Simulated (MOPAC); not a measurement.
# MNDOD (COSMO acetone, electric field (0, 0, 0.3) V/angstrom) run of C2H4FSi (SMILES [H]/[C]=C/[SiH2]F)

We compute a geometry optimisation of C2H4FSi. 

The results are computed with MOPAC 23.2.5.

4 further runs of the same task are left out: 1 that didn't finish, 3 set aside as unsound or not needed.

## Step 1: Starting point

C2H4FSi has 8 atoms, charge 0, and is taken as a doublet. As SMILES, `[H]/[C]=C/[SiH2]F`. The shape is that of a GFN2-xTB optimisation. The run starts from this shape.

Bond lengths: C1–C2 1.289 Å, C2–Si3 1.894 Å, Si3–F4 1.615 Å, C1–H5 1.065 Å, C2–H6 1.098 Å, Si3–H7 1.454 Å, Si3–H8 1.455 Å. Angles: C1–C2–Si3 124.3°, C2–Si3–F4 104.6°, C1–C2–H6 123.2°, Si3–C2–H6 112.4°, C2–C1–H5 141.2°, C2–Si3–H7 113.2°, C2–Si3–H8 112.9°, F4–Si3–H7 105.0°, F4–Si3–H8 104.8°, H7–Si3–H8 115.0°.

## Step 2: A geometry optimisation at MNDOD (COSMO acetone, electric field (0, 0, 0.3) V/angstrom)

File c2h4fsi.mop:

```
mndod eps=20.5 ef uhf cycles=200 field=(0,0,0.3) aux(precision=6) t=10m threads=1
C2H4FSi

C
C 1 r2
Si 2 r3 1 a3
F 3 r4 2 a4 1 d4
H 1 r5 2 a5 3 d5
H 2 r6 1 a6 5 d6
H 3 r7 4 a7 6 d7
H 3 r8 7 a8 4 d8

r2 1.289172
r3 1.894074
a3 124.314930
r4 1.614772
a4 104.612140
d4 -176.255810
r5 1.064786
a5 141.174080
d5 -179.821030
r6 1.098001
a6 123.244540
d6 0.158530
r7 1.454026
a7 104.982780
d7 -120.933870
r8 1.454800
a8 115.011710
d8 114.620320
```

Started as:

```console
$ mopac c2h4fsi.mop
```

c2h4fsi.out:

```text
MOPAC v23.2.5
MNDOD CALCULATION RESULTS
[...]
           Empirical Formula: C2 H4 Si F  =     8 atoms
      MOLECULAR POINT GROUP   :   Cs
[...]
 CYCLE:     1 TIME:   0.012 TIME LEFT: 10.00M  GRAD.:   115.825 HEAT: -38.21984
[...]
 CYCLE:    37 TIME:   0.008 TIME LEFT: 10.00M  GRAD.:     0.417 HEAT: -50.55785
[...]
     SCF FIELD WAS ACHIEVED
[...]
          FINAL HEAT OF FORMATION =        -50.55786 KCAL/MOL =    -211.53407 KJ/MOL
          VAN DER WAALS AREA      =        115.34 SQUARE ANGSTROMS
          DIELECTRIC ENERGY       =         -0.14511 EV
          COSMO AREA              =        115.34 SQUARE ANGSTROMS
          COSMO VOLUME            =        103.48 CUBIC ANGSTROMS
          GRADIENT NORM           =          0.41738          =       0.14756 PER ATOM
          IONIZATION POTENTIAL    =          9.564122 EV
          ALPHA SOMO LUMO (EV)    =         -9.564  0.517
          BETA  SOMO LUMO (EV)    =        -11.042  0.648
          NO. OF ALPHA ELECTRONS  =         12
          NO. OF BETA  ELECTRONS  =         11
          MOLECULAR WEIGHT        =         75.1375         POINT GROUP:  C1
[...]
                             CARTESIAN COORDINATES
   1    C        0.000000000     0.000000000     0.000000000
   2    C        1.312320207     0.000000000     0.000000000
   3   Si        2.317583103     1.537704015     0.000000000
   4    F        3.050627743     1.726752120     1.533746190
   5    H       -1.034895007    -0.201334732    -0.026348096
   6    H        1.864176046    -0.958748691    -0.039634520
   7    H        3.360774330     1.489598332    -0.947293708
   8    H        1.522679276     2.691628023    -0.194677360
           Empirical Formula: C2 H4 Si F  =     8 atoms
      MOLECULAR POINT GROUP   :   C1
[...]
              NET ATOMIC CHARGES AND DIPOLE CONTRIBUTIONS
  ATOM NO.   TYPE          CHARGE      No. of ELECS.   s-Pop       p-Pop       d-Pop
    1          C          -0.087949        4.0879     1.29462     2.79333
    2          C          -0.399779        4.3998     1.25606     3.14372
    3         Si           1.136425        2.8636     0.94146     1.54343     0.37868
    4          F          -0.356546        7.3565     1.83553     5.52102
    5          H           0.175588        0.8244     0.82441
    6          H           0.106118        0.8939     0.89388
    7          H          -0.275576        1.2756     1.27558
    8          H          -0.298281        1.2983     1.29828
 DIPOLE           X         Y         Z       TOTAL
 POINT-CHG.    -1.646    -1.050    -1.136     2.259
 HYBRID        -0.316    -0.524    -0.127     0.625
 SUM           -1.963    -1.574    -1.263     2.815
[...]
                    (S**2)  =    0.877644
[...]
 * JOB ENDED NORMALLY *
[...]
```

Wall time 0.24 s (1 thread of Intel Xeon 6975P-C (Granite Rapids), shared host).

Step by step:

| step | energy from the first frame kept (eV) |
| --- | --- |
| 0 | 0.0000 |
| 2 | -0.3612 |
| 4 | -0.4327 |
| 6 | -0.4664 |
| 8 | -0.4788 |
| 10 | -0.4818 |
| 12 | -0.4849 |
| 14 | -0.4849 |
| 16 | -0.4868 |
| 18 | -0.4888 |
| 20 | -0.4920 |
| 22 | -0.4929 |
| 24 | -0.4957 |
| 26 | -0.5098 |
| 28 | -0.5286 |
| 30 | -0.5331 |
| 32 | -0.5347 |
| 34 | -0.5349 |
| 36 | -0.5350 |

After the run. Bond lengths: C1–C2 1.312 Å, C2–Si3 1.837 Å, Si3–F4 1.710 Å, C1–H5 1.055 Å, C2–H6 1.107 Å, Si3–H7 1.410 Å, Si3–H8 1.415 Å. Angles: C1–C2–Si3 123.2°, C2–Si3–F4 109.1°, C1–C2–H6 119.9°, Si3–C2–H6 116.9°, C2–C1–H5 168.9°, C2–Si3–H7 112.1°, C2–Si3–H8 112.0°, F4–Si3–H7 106.8°, F4–Si3–H8 105.9°, H7–Si3–H8 110.6°.

## Step 3: Outcome

Level: MNDOD (COSMO acetone, electric field (0, 0, 0.3) V/angstrom).

| quantity | value |
| --- | --- |
| dipole moment | 2.82 D |
| heat of formation | -50.6 kcal/mol |
| ⟨S²⟩ | 0.878 |

At the final geometry: Bond lengths: C1–C2 1.312 Å, C2–Si3 1.837 Å, Si3–F4 1.710 Å, C1–H5 1.055 Å, C2–H6 1.107 Å, Si3–H7 1.410 Å, Si3–H8 1.415 Å. Angles: C1–C2–Si3 123.2°, C2–Si3–F4 109.1°, C1–C2–H6 119.9°, Si3–C2–H6 116.9°, C2–C1–H5 168.9°, C2–Si3–H7 112.1°, C2–Si3–H8 112.0°, F4–Si3–H7 106.8°, F4–Si3–H8 105.9°, H7–Si3–H8 110.6°. ⟨S²⟩ is 0.88 where a pure doublet has 0.75: the reference is spin-contaminated. The optimisation took 36 steps and changed the energy by -0.535 eV.
